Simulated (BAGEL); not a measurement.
# C2H5AlS (SMILES C=C[S][AlH2]) at HF/6-31G(d) (density fitting with qzvpp-jkfit, spherical functions)

What is the vertical ionisation energy of C2H5AlS at HF/6-31G* (density fitting with qzvpp-jkfit, spherical functions)? 

Program for the calculation: BAGEL 1.2.2.

## 1. The structure to begin with

C2H5AlS has 9 atoms, charge 0, and is taken as a singlet. As SMILES, `C=C[S][AlH2]`. The shape comes from GFN2-xTB, which is rough for such elements, and wasn't checked as a minimum. This is one conformer, not always the lowest.

Bond lengths: C1–C2 1.328 Å, C2–S3 1.786 Å, S3–Al4 2.197 Å, C1–H5 1.078 Å, C1–H6 1.081 Å, C2–H7 1.081 Å, Al4–H8 1.535 Å, Al4–H9 1.537 Å. Angles: C1–C2–S3 124.0°, C2–S3–Al4 81.9°, C1–C2–H7 122.1°, S3–C2–H7 113.7°, C2–C1–H5 121.1°, C2–C1–H6 121.7°, S3–Al4–H8 124.1°, S3–Al4–H9 116.7°, H5–C1–H6 117.2°, H8–Al4–H9 119.2°.

## 2. The energy at HF/6-31G(d) (density fitting with qzvpp-jkfit, spherical functions)

input.json reads:

```json
{ "bagel" : [

{
  "title" : "molecule",
  "basis" : "6-31gs.json",
  "df_basis" : "qzvpp-jkfit",
  "angstrom" : true,
  "geometry" : [
    { "atom" : "C", "xyz" : [      -0.516030,       1.132670,       0.559000 ] },
    { "atom" : "C", "xyz" : [       0.745170,       0.779020,       0.341030 ] },
    { "atom" : "S", "xyz" : [       1.437720,      -0.795770,       0.820380 ] },
    { "atom" : "Al", "xyz" : [      -0.031090,      -1.535760,      -0.636000 ] },
    { "atom" : "H", "xyz" : [      -0.871430,       2.115590,       0.295890 ] },
    { "atom" : "H", "xyz" : [      -1.211430,       0.473780,       1.059710 ] },
    { "atom" : "H", "xyz" : [       1.468660,       1.462100,      -0.080960 ] },
    { "atom" : "H", "xyz" : [      -1.540960,      -1.613220,      -0.371210 ] },
    { "atom" : "H", "xyz" : [       0.519400,      -2.018410,      -1.987840 ] }
  ]
},

{
  "title" : "hf"
},

{
  "title" : "print",
  "file" : "orbitals.molden",
  "orbitals" : true
}

]}
```

The basis set 6-31G* is read from a file made from the Basis Set Exchange's data (not shown).

Command:

```bash
$ BAGEL_NUM_THREADS=1 BAGEL input.json > input.out
```

The program printed:

```text
* using 1 threads per process

  ===============================================================
  ===============================================================

  *** Geometry ***

  { "atom" : "C", "xyz" : [     -0.975155,      2.140436,      1.056357 ] },
  { "atom" : "C", "xyz" : [      1.408167,      1.472134,      0.644453 ] },
  { "atom" : "S", "xyz" : [      2.716897,     -1.503787,      1.550294 ] },
  { "atom" : "Al", "xyz" : [     -0.058752,     -2.902166,     -1.201866 ] },
  { "atom" : "H", "xyz" : [     -1.646764,      3.997886,      0.559151 ] },
  { "atom" : "H", "xyz" : [     -2.289271,      0.895314,      2.002562 ] },
  { "atom" : "H", "xyz" : [      2.775365,      2.762969,     -0.152992 ] },
  { "atom" : "H", "xyz" : [     -2.911992,     -3.048544,     -0.701485 ] },
  { "atom" : "H", "xyz" : [      0.981524,     -3.814242,     -3.756473 ] },

  Number of auxiliary basis functions:      496

  Since a DF basis is specified, we compute 2- and 3-index integrals:
    o Being stored without compression. Storage requirement is 0.022 GB

  Number of basis functions:       74
  Number of electrons      :       46

    * METHOD: MOLECULE                             0.21

  *** RHF ***

  === Nuclear Repulsion ===
   188.5558850690

      * DIIS with orbital gradients will be used.

  === RHF iteration (6-31gs.json) ===
      0       -717.97501220          0.01128570           0.05
      1       -718.04011484          0.00379199           0.05
      2       -718.04702603          0.00135080           0.05
      3       -718.04820376          0.00028189           0.05
      4       -718.04826920          0.00010213           0.05
      5       -718.04828471          0.00004233           0.05
      6       -718.04828649          0.00001324           0.05
      7       -718.04828667          0.00000434           0.05
      8       -718.04828669          0.00000125           0.05
      9       -718.04828669          0.00000066           0.05
     10       -718.04828669          0.00000022           0.05
     11       -718.04828669          0.00000009           0.05
     12       -718.04828669          0.00000003           0.05
     13       -718.04828669          0.00000001           0.05
     14       -718.04828669          0.00000000           0.05
    * SCF iteration converged.

    * Permanent dipole moment:
           (    0.513992,    -0.468950,     0.196929) a.u.

    * METHOD: HF                                   0.84

    * METHOD: PRINT                                0.01

  ===============================================================
```

Run time: 1.2 s. Hardware: 1 thread of Arm Neoverse V2, shared host; peak memory 0.11 GiB.

## 3. The doublet cation at the same level

Edit input.json of step 2 so:

```diff
@@ -20,11 +20,5 @@
 
-{
-  "title" : "hf"
-},
+{ "title" : "uhf", "charge" : 1, "nopen" : 1 },
 
-{
-  "title" : "print",
-  "file" : "orbitals.molden",
-  "orbitals" : true
-}
+{ "title" : "print", "file" : "orbitals.molden", "orbitals" : true }
```

The basis set 6-31G* is read from a file made from the Basis Set Exchange's data (not shown).

Command:

```bash
$ BAGEL_NUM_THREADS=1 BAGEL input.json > input.out
```

The program printed:

```text
* using 1 threads per process

  ===============================================================
  ===============================================================

  *** Geometry ***

  { "atom" : "C", "xyz" : [     -0.975155,      2.140436,      1.056357 ] },
  { "atom" : "C", "xyz" : [      1.408167,      1.472134,      0.644453 ] },
  { "atom" : "S", "xyz" : [      2.716897,     -1.503787,      1.550294 ] },
  { "atom" : "Al", "xyz" : [     -0.058752,     -2.902166,     -1.201866 ] },
  { "atom" : "H", "xyz" : [     -1.646764,      3.997886,      0.559151 ] },
  { "atom" : "H", "xyz" : [     -2.289271,      0.895314,      2.002562 ] },
  { "atom" : "H", "xyz" : [      2.775365,      2.762969,     -0.152992 ] },
  { "atom" : "H", "xyz" : [     -2.911992,     -3.048544,     -0.701485 ] },
  { "atom" : "H", "xyz" : [      0.981524,     -3.814242,     -3.756473 ] },

  Number of auxiliary basis functions:      496

  Since a DF basis is specified, we compute 2- and 3-index integrals:
    o Being stored without compression. Storage requirement is 0.022 GB

  Number of basis functions:       74
  Number of electrons      :       46

    * METHOD: MOLECULE                             0.21

  *** Open-shell HF ***

  === Nuclear Repulsion ===
   188.5558850690

      * DIIS with orbital gradients will be used.

  === UHF iteration (6-31gs.json) ===
      0       -717.65306371          0.02238751           0.09
      1       -717.73523787          0.00857167           0.09
      2       -717.74863589          0.00429619           0.09
      3       -717.75250144          0.00153798           0.09
      4       -717.75470591          0.00069333           0.09
      5       -717.75557252          0.00041647           0.09
      6       -717.75600032          0.00024321           0.09
      7       -717.75615186          0.00017890           0.09
      8       -717.75628324          0.00011459           0.09
      9       -717.75635140          0.00008337           0.09
     10       -717.75640795          0.00004445           0.09
     11       -717.75642775          0.00001749           0.09
     12       -717.75643082          0.00000792           0.09
     13       -717.75643134          0.00000498           0.09
     14       -717.75643156          0.00000312           0.09
     15       -717.75643169          0.00000262           0.09
     16       -717.75643178          0.00000223           0.09
     17       -717.75643189          0.00000170           0.09
     18       -717.75643197          0.00000115           0.09
     19       -717.75643203          0.00000043           0.09
     20       -717.75643204          0.00000023           0.09
     21       -717.75643204          0.00000010           0.09
     22       -717.75643204          0.00000005           0.09
     23       -717.75643204          0.00000003           0.09
     24       -717.75643204          0.00000002           0.09
     25       -717.75643204          0.00000001           0.09
     26       -717.75643204          0.00000001           0.09
    * SCF iteration converged.

    * S^2 (UHF) is 0.8348

    * Permanent dipole moment:
           (    0.094489,    -0.389004,    -0.244514) a.u.

    * METHOD: UHF                                  2.63

    * METHOD: PRINT                                0.01

  ===============================================================
```

Run time: 3 s. Hardware: 1 thread of Arm Neoverse V2, shared host; peak memory 0.11 GiB.

## 4. Summary of results

Level: HF/6-31G* (density fitting with qzvpp-jkfit, spherical functions).

```
                                          quantity          value
                     singlet C2H5AlS: total energy  -718.04829 Eh
                    singlet C2H5AlS: dipole moment         1.84 D
                      singlet C2H5AlS: HOMO energy       -9.22 eV
                      singlet C2H5AlS: LUMO energy        1.58 eV
                    singlet C2H5AlS: HOMO–LUMO gap       10.80 eV
                      doublet cation: total energy  -717.75643 Eh
                              doublet cation: ⟨S²⟩          0.835
vertical ionisation energy (to the doublet cation)       7.942 eV
```

**Reading.** Removing an electron at fixed nuclei costs 7.94 eV (183 kcal/mol). −ε(HOMO) before ionisation, 9.22 eV, is 1.28 eV above this ionisation energy.
